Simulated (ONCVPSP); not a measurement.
**Pseudopotential generation for Hf: ONCV, PBE**

Aim: build the potential from the settings below, then test how well it stands in for the atom: other configurations, scattering, ghost states and the plane-wave cutoff that it needs.

The numbers are computed with ONCVPSP 4.0.1.1 (patched build) (PBE, scalar-relativistic, spin-unpolarised reference atom).

## (1) The atom and the settings

Typed settings, in words:

* element: hafnium (Hf, Z = 72)
* type: optimised norm-conserving Vanderbilt (ONCV)
* frozen core: [Kr] 4d10 4f14
* valence charge: 12
* reference configuration: 5s2 5p6 5d2 6s2
* partial waves: 5s+6s: rc 2.10 bohr, ncon 3, nbas 6, qcut 6.2 1/bohr, 2 projectors; 5p: rc 2.15 bohr, ncon 3, nbas 6, qcut 7.7 1/bohr, 2 projectors, debl 1.8 Ha; 5d: rc 2.10 bohr, ncon 3, nbas 7, qcut 6 1/bohr, local
* local potential: the d channel
* core correction: Teter function, fcfact 4.5, rcfact 1.7

The nodes and maxima of the atom's own shells, from an earlier all-electron run, set the scale for the radii.

All-electron outer shells of the reference configuration (PBE, scalar-relativistic, ld1.x):

| shell | level (eV) | outermost node (bohr) | outermost maximum (bohr) |
| --- | --- | --- | --- |
| 5s | -67.02 | 0.55 | 1.01 |
| 5p | -35.57 | 0.60 | 1.16 |
| 4f | -16.83 | – | 0.45 |
| 6s | -5.11 | 1.37 | 2.89 |
| 5d | -2.69 | 0.67 | 1.69 |
| 6p | -1.40 | 1.66 | 4.05 |

## (2) Generation

The input, Hf.dat:

```
# ATOM AND REFERENCE CONFIGURATION
# atsym  z   nc   nv     iexc    psfile
  Hf 72.00   10    4        4      upf
#
#   n    l    f
    1    0    2.00
    2    0    2.00
    2    1    6.00
    3    0    2.00
    3    1    6.00
    3    2   10.00
    4    0    2.00
    4    1    6.00
    4    2   10.00
    4    3   14.00
    5    0    2.00
    5    1    6.00
    5    2    2.00
    6    0    2.00
#
# PSEUDOPOTENTIAL AND OPTIMIZATION
# lmax
    2
#
#   l,   rc,      ep,       ncon, nbas, qcut
    0    2.10    0.00    3    6    6.20
    1    2.15    0.00    3    6    7.70
    2    2.10    0.00    3    7    6.00
#
# LOCAL POTENTIAL
# lloc, lpopt,  rc(5),   dvloc0
    2    5    2.10    0.00
#
# VANDERBILT-KLEINMAN-BYLANDER PROJECTORs
# l, nproj, debl
    0    2    0.90
    1    2    1.80
    2    0    1.00
#
# MODEL CORE CHARGE
# icmod, fcfact, rcfact
    3    4.50    1.70
#
# LOG DERIVATIVE ANALYSIS
# epsh1, epsh2, depsh
   -4.00    5.00    0.02
#
# OUTPUT GRID
# rlmax, drl
    6.00    0.01
#
# TEST CONFIGURATIONS
# ncnf
    4
# nvcnf
#   n    l    f
    4
    5    0    2.00
    5    1    6.00
    5    2    2.00
    6    0    1.00
#
    4
    5    0    2.00
    5    1    6.00
    5    2    2.00
    6    0    0.00
#
    4
    5    0    2.00
    5    1    6.00
    5    2    1.00
    6    0    0.00
#
    5
    5    0    2.00
    5    1    6.00
    5    2    2.00
    6    0    0.00
    6    1    1.00
#
```

On the command line:

```
$ oncvpsp.x < Hf.dat > Hf.out
```

What the program wrote to Hf.out (without the consistency checks and plot data):

```text
ONCVPSP  (Optimized Norm-Conservinng Vanderbilt PSeudopotential)
scalar-relativistic version 4.0.1.1, modified

#   n    l    f        energy (Ha)
    1    0    2.00    -2.3993057E+03
    2    0    2.00    -4.1032280E+02
    2    1    6.00    -3.6025786E+02
    3    0    2.00    -9.3493473E+01
    3    1    6.00    -7.8539285E+01
    3    2   10.00    -6.0851548E+01
    4    0    2.00    -1.8835842E+01
    4    1    6.00    -1.3930869E+01
    4    2   10.00    -7.5950016E+00
    4    3   14.00    -6.1866015E-01
    5    0    2.00    -2.4627984E+00
    5    1    6.00    -1.3073203E+00
    5    2    2.00    -9.8817132E-02
    6    0    2.00    -1.8773180E-01

Reference configufation results
  iterations    34
  all-electron total energy (Ha)   -1.50782169D+04

Begin loop to  construct optimized pseudo wave functions
and semi-local pseudopoentials for all angular momenta

Calculating optimized projector #   1

 for l=   0

    Fraction of norm inside rc  0.982479
    Optimizing pswf for qcut=   6.21 a_B^-1,  ecut=  19.26 Ha
    Residual kinetic energy error=  1.08D-06 Ha

    Energy error per electron        Cutoff
         Ha          eV             Ha
         0.01000     0.27211        4.40
         0.00100     0.02721       11.25
         0.00010     0.00272       14.33
         0.00001     0.00027       16.69

Calculating optimized projector #   2

 for l=   0

    Fraction of norm inside rc  0.105618
    Optimizing pswf for qcut=   6.21 a_B^-1,  ecut=  19.26 Ha
    Residual kinetic energy error=  6.66D-07 Ha

    Energy error per electron        Cutoff
         Ha          eV             Ha
         0.01000     0.27211        3.66
         0.00100     0.02721       10.62
         0.00010     0.00272       14.22
         0.00001     0.00027       16.69

   Wellstate for l =  1  n =  7
     eigenvalue =   0.4927
     asymptotic potential =   0.9927
     half-point radius =  6.7758

Calculating optimized projector #   1

 for l=   1

    Fraction of norm inside rc  0.939038
    Optimizing pswf for qcut=   7.69 a_B^-1,  ecut=  29.58 Ha
    Residual kinetic energy error=  2.10D-08 Ha

    Energy error per electron        Cutoff
         Ha          eV             Ha
         0.01000     0.27211        7.79
         0.00100     0.02721        9.93
         0.00010     0.00272       11.91
         0.00001     0.00027       18.78

Calculating optimized projector #   2

 for l=   1

    Fraction of norm inside rc  0.068367
    Optimizing pswf for qcut=   7.69 a_B^-1,  ecut=  29.58 Ha
    Residual kinetic energy error=  3.42D-09 Ha

    Energy error per electron        Cutoff
         Ha          eV             Ha
         0.01000     0.27211        6.17
         0.00100     0.02721        8.49
         0.00010     0.00272       12.94
         0.00001     0.00027       19.97

Calculating optimized projector #   1

 for l=   2

    Fraction of norm inside rc  0.452771
    Optimizing pswf for qcut=   6.01 a_B^-1,  ecut=  18.05 Ha
    Residual kinetic energy error=  1.29D-06 Ha

    Energy error per electron        Cutoff
         Ha          eV             Ha
         0.01000     0.27211        8.57
         0.00100     0.02721       11.70
         0.00010     0.00272       14.23
         0.00001     0.00027       16.36

Construct Vanderbilt / Kleinmman-Bylander projectors

B matrix Hermiticity error, ll=   0
   1   2    2.5385E-04

  Orthonormal projector coefficients -1.6718E+01  9.8585E-01

B matrix Hermiticity error, ll=   1
   1   2   -1.5380E-04

  Orthonormal projector coefficients  1.4579E+00 -4.8128E-02

Model core correction analysis
  based on d2Exc/dn_idn_j

d2excae - all-electron derivatives

   -2.760277D-02   -2.409655D-02   -8.481929D-03   -1.528529D-03
   -2.409652D-02   -2.462813D-02   -1.233842D-02   -2.714485D-03
   -8.481846D-03   -1.233838D-02   -1.776238D-02   -1.577021D-02
   -1.528323D-03   -2.713960D-03   -1.576725D-02   -2.516936D-02

d2excps - pseudofunction derivatives with no core correction

   -5.077636D-02   -3.456327D-02   -1.008267D-02   -3.354858D-03
   -3.456405D-02   -3.253444D-02   -1.440166D-02   -3.430465D-03
   -1.008267D-02   -1.440169D-02   -1.914982D-02   -1.620154D-02
   -3.355809D-03   -3.429904D-03   -1.619841D-02   -2.568625D-02

rms 2nd derivative error    7.256679E-03

rmatch, rhocmatch    1.0395    6.9833

Teter function model core charge with specified parameters

d2excps - pseudofunction derivatives with core correction

   -2.389808D-02   -1.849653D-02   -6.396483D-03   -1.795145D-03
   -1.849654D-02   -1.881660D-02   -9.840582D-03   -2.708290D-03
   -6.396411D-03   -9.840571D-03   -1.589075D-02   -1.521874D-02
   -1.795030D-03   -2.708021D-03   -1.521578D-02   -2.460106D-02

rms 2nd derivative error    2.915171E-03

Pseudoatom total energy  -50.538216

Diagnostic tests using Vanderbilt-Kleinman-Bylander pseudopotentials
  1 or more projectors used as specified by nproj input data

   l    rcore       rmatch      e in        delta e   norm test  slope test

   0   2.1056046   2.1695353  -2.4627984   0.0000275   0.9983561   0.9983462
   0   2.1056046   2.1695353  -0.1877318   0.0000081   1.0001703   1.0000934

   1   2.1565958   2.2220747  -1.3073203  -0.0000010   1.0001641   1.0001632
   1   2.1565958   2.2220747   0.4926797   0.0000150   1.0001103   1.0001103

   2   2.1056046   2.1695353  -0.0988171  -0.0000017   0.9999972   0.9999698

 Testing for bound ghosts
   n   l    E NL Schr. Eq   E Basis Diag.   E Cutoff

       0                      -12.997974     29.25  WARNING - GHOST(-)
   1   0       -2.462771       -2.462772     29.25
   2   0       -0.187724       -0.169377     29.25

   2   1       -1.307321       -1.307320     33.63

 Testing for highly-localized positive-energy ghosts
       l    <radius>/rc     E Basis Diag.   E Cutoff

Test configuration 0

   n   l     f        eae           eps        diff
   1   0  2.0000-2399.30568621
   2   0  2.0000 -410.32280412
   2   1  6.0000 -360.25786044
   3   0  2.0000  -93.49347343
   3   1  6.0000  -78.53928473
   3   2 10.0000  -60.85154841
   4   0  2.0000  -18.83584153
   4   1  6.0000  -13.93086894
   4   2 10.0000   -7.59500160
   4   3 14.0000   -0.61866015
   5   0  2.0000   -2.46279842   -2.46277090    2.75D-05
   5   1  6.0000   -1.30732029   -1.30732130   -1.02D-06
   5   2  2.0000   -0.09881713   -0.09881886   -1.73D-06
   6   0  2.0000   -0.18773180   -0.18772366    8.14D-06

    Total energies and differences
      AE_ref= -1.50782169D+04  AE_tst= -1.50782169D+04  dif=  0.00D+00
      PS_ref= -5.05382156D+01  PS_tst= -5.05382156D+01  dif=  4.97D-14
      PSP excitation error= -4.97D-14

Test configuration 1

   n   l     f        eae           eps        diff
   1   0  2.0000-2399.56221865
   2   0  2.0000 -410.57774446
   2   1  6.0000 -360.51286416
   3   0  2.0000  -93.74834921
   3   1  6.0000  -78.79416547
   3   2 10.0000  -61.10635536
   4   0  2.0000  -19.09076714
   4   1  6.0000  -14.18576903
   4   2 10.0000   -7.84979571
   4   3 14.0000   -0.87331243
   5   0  2.0000   -2.71739516   -2.71935203   -1.96D-03
   5   1  6.0000   -1.56237824   -1.56280335   -4.25D-04
   5   2  2.0000   -0.33833498   -0.33845959   -1.25D-04
   6   0  1.0000   -0.40333574   -0.40395378   -6.18D-04

    Total energies and differences
      AE_ref= -1.50782169D+04  AE_tst= -1.50779237D+04  dif=  2.93D-01
      PS_ref= -5.05382156D+01  PS_tst= -5.02447265D+01  dif=  2.93D-01
      PSP excitation error= -3.46D-04

Test configuration 2

   n   l     f        eae           eps        diff
   1   0  2.0000-2399.86452485
   2   0  2.0000 -410.87786526
   2   1  6.0000 -360.81309086
   3   0  2.0000  -94.04788888
   3   1  6.0000  -79.09371685
   3   2 10.0000  -61.40587446
   4   0  2.0000  -19.39047334
   4   1  6.0000  -14.48549530
   4   2 10.0000   -8.14945118
   4   3 14.0000   -1.17266053
   5   0  2.0000   -3.01650037   -3.02284529   -6.34D-03
   5   1  6.0000   -1.86045423   -1.86304501   -2.59D-03
   5   2  2.0000   -0.61387286   -0.61551974   -1.65D-03

    Total energies and differences
      AE_ref= -1.50782169D+04  AE_tst= -1.50774026D+04  dif=  8.14D-01
      PS_ref= -5.05382156D+01  PS_tst= -4.97220220D+01  dif=  8.16D-01
      PSP excitation error= -1.95D-03

Test configuration 3

psatom: WARNING lschvkbb convergence error n,l,iter=   3   2   4
ea(ii),et,emin,emax -1.080423E-01 -1.188465E-01 -1.188465E-01 -1.188465E-01
run_config: WARNING for fully non-local PS atom, stg. 1
 WARNING no output for configuration 4

Test configuration 4

   n   l     f        eae           eps        diff
   1   0  2.0000-2399.61584526
   2   0  2.0000 -410.63072579
   2   1  6.0000 -360.56582238
   3   0  2.0000  -93.80129963
   3   1  6.0000  -78.84711196
   3   2 10.0000  -61.15929212
   4   0  2.0000  -19.14390053
   4   1  6.0000  -14.23890729
   4   2 10.0000   -7.90290469
   4   3 14.0000   -0.92634918
   5   0  2.0000   -2.77071283   -2.77479890   -4.09D-03
   5   1  6.0000   -1.61494119   -1.61620487   -1.26D-03
   5   2  2.0000   -0.38038214   -0.38122394   -8.42D-04
   6   1  1.0000   -0.25970617   -0.26012878   -4.23D-04

    Total energies and differences
      AE_ref= -1.50782169D+04  AE_tst= -1.50777518D+04  dif=  4.65D-01
      PS_ref= -5.05382156D+01  PS_tst= -5.00719125D+01  dif=  4.66D-01
      PSP excitation error= -1.22D-03
```

Run time: 4.5 s. Hardware: 1 thread of Neoverse-V2, shared host.

Partial waves on a coarse radial grid (AE all-electron, PS pseudo):

```
r (bohr)    5s AE   5s PS    5p AE   5p PS
   0.108   0.1781  0.1617   0.1993  0.0218
   0.215   0.1471  0.3183   0.1303  0.0842
   0.322  -0.5088  0.4677  -0.3990  0.1811
   0.430  -0.5133  0.6067  -0.4816  0.3044
   0.538  -0.0771  0.7290  -0.2048  0.4413
   0.645   0.4137  0.8290   0.1716  0.5780
   0.752   0.7883  0.9034   0.5079  0.7037
   0.860   1.0128  0.9496   0.7562  0.8094
   0.968   1.1045  0.9654   0.9097  0.8866
   1.075   1.1016  0.9519   0.9831  0.9312
   1.182   1.0391  0.9124   0.9973  0.9441
   1.290   0.9427  0.8508   0.9698  0.9278
   1.398   0.8319  0.7734   0.9153  0.8873
   1.505   0.7203  0.6876   0.8458  0.8297
   1.612   0.6141  0.5986   0.7690  0.7611
   1.720   0.5165  0.5109   0.6899  0.6867
   1.828   0.4303  0.4291   0.6127  0.6118
   1.935   0.3564  0.3566   0.5406  0.5404
   2.042   0.2933  0.2938   0.4741  0.4740
   2.150   0.2398  0.2402   0.4131  0.4130
   2.258   0.1952  0.1955   0.3585  0.3584
   2.365   0.1587  0.1589   0.3104  0.3104
   2.472   0.1286  0.1288   0.2681  0.2681
   2.580   0.1038  0.1040   0.2307  0.2306
   2.688   0.0836  0.0837   0.1981  0.1980
   2.795   0.0673  0.0675   0.1700  0.1700
```

Densities times 4π (e/bohr³); a dash where the program caps the true core:

```csv
r (bohr),pseudo valence,true core,model core
0.108,5.138,–,31.06
0.322,6.516,–,28.28
0.538,8.113,–,23.38
0.752,8.573,–,17.54
0.968,7.475,10.82,11.81
1.182,5.458,3.131,7.121
1.398,3.431,1.066,3.758
1.612,1.975,0.4083,1.72
1.828,1.106,0.1664,0.6493
2.042,0.6522,0.07186,0.1934
2.258,0.4158,0.03206,0.03865
2.472,0.2883,0.01489,0.003366
2.688,0.2113,0.007071,5.213e-05
```

## (3) The configuration tests of the same run

1 test gave no usable energy difference (5s2 5p6 5d1 6s0).

Energies count from the reference configuration 5s2 5p6 5d2 6s2; the error is all-electron less pseudo.

| valence configuration | charge | ΔE all-electron (eV) | error AE − PS (meV) |
| --- | --- | --- | --- |
| 5s2 5p6 5d2 6s1 | +1 | 7.977 | -9.4 |
| 5s2 5p6 5d2 6s0 | +2 | 22.157 | -53 |
| 5s2 5p6 5d2 6s0 6p1 | +1 | 12.656 | -33 |

## (4) Logarithmic derivatives

Taken from the files of the generation run. The phase is arctan(r·R′/R) of the radial function R, unwrapped, with energies in Ha. A pole is an energy at which the radial function vanishes at the test radius. The pseudo phase is shifted by a multiple of π to meet the all-electron one at the reference energy. Levels narrower than the energy grid can be missing from the poles. The last column is the largest difference on the grid between −0.5 and +0.5 Ha.

| channel | radius (bohr) | reference (Ha) | poles AE | poles PS | window around the reference with phases within 0.05 rad (Ha) | largest difference near zero (rad) |
| --- | --- | --- | --- | --- | --- | --- |
| s | 2.13 | -0.19 | -2.34, 3.22 | -2.34, 4.29 | below 3.1 | 0.019 |
| p | 2.18 | -1.31 | -1.05, 4.12 | -1.05, 4.01 | the whole range | 0.000 |
| d | 2.13 | -0.10 | 0.85 | 0.85 | below 2.4 | 0.000 |

Phases (rad) along the scan:

```csv
E (Ha),s AE,s PS,p AE,p PS
-3.98,1.318,1.331,1.349,1.349
-3.50,1.271,1.285,1.323,1.323
-3.02,1.145,1.165,1.284,1.284
-2.54,-1.056,-1.052,1.217,1.217
-2.06,-1.730,-1.724,1.047,1.047
-1.58,-1.851,-1.843,-0.232,-0.232
-1.10,-1.970,-1.963,-1.539,-1.539
-0.62,-2.172,-2.168,-1.748,-1.748
-0.14,-2.661,-2.661,-1.901,-1.901
0.34,-3.637,-3.618,-2.145,-2.145
0.82,-4.216,-4.186,-2.799,-2.799
1.30,-4.441,-4.408,-3.878,-3.879
1.78,-4.553,-4.518,-4.321,-4.322
2.26,-4.623,-4.583,-4.491,-4.493
2.74,-4.672,-4.627,-4.580,-4.583
3.22,-4.712,-4.660,-4.638,-4.642
3.70,-4.749,-4.686,-4.681,-4.687
4.18,-4.786,-4.708,-4.717,-4.726
4.66,-4.830,-4.728,-4.751,-4.766
```

## (5) Convergence and ghost test

From the same output: the cutoffs (Ha) at which the residual kinetic energy of the hardest occupied pseudo-wave falls to 1 and 0.1 mHa per electron are 12 Ha and 14 Ha.

The program's own ghost test: GHOST(-) flagged for s at -353.7 eV; no localised positive-energy state flagged.

Cutoff (Ha) at which the first wave of each channel reaches a given error (Ha per electron):

```csv
error,s,p,d
1.0e-02,4.4,7.8,8.6
3.2e-03,9.0,8.9,10.2
1.0e-03,11.3,9.9,11.7
3.2e-04,12.9,10.9,13.0
1.0e-04,14.3,11.9,14.2
3.2e-05,15.7,15.8,15.5
1.0e-05,16.7,18.8,16.4
```

## (6) Results

| quantity | value |
| --- | --- |
| cutoffs for 1 and 0.1 mHa per electron, occupied waves | 12 Ha and 14 Ha |
| bound ghosts | s at -353.69 eV |
| GHOST(+) flags | none at low energy |
| largest test error (AE − PS) | -53 meV, for 5s2 5p6 5d2 6s0 (1 test unsolved) |
| largest phase difference near zero energy, channels read | 0.019 rad |
| rms error of d²Exc/dn², without and with the model core | 7.26 and 2.92 mHa |

In words: It has a bound ghost (s), a state that the atom doesn't have, and that rules the file out. By total energies transferability is fair where solved: the largest error is 53 meV on 22.2 eV, for 5s2 5p6 5d2 6s0. Of the tests 1 gave no usable energy difference, which is a warning in itself. The potential is soft on the atom at that tolerance: the looser tolerance needs 12 Ha. Near zero energy the phases of the channels with partial waves agree within 0.019 rad. These are tests on the free atom; a crystal test is still owed.
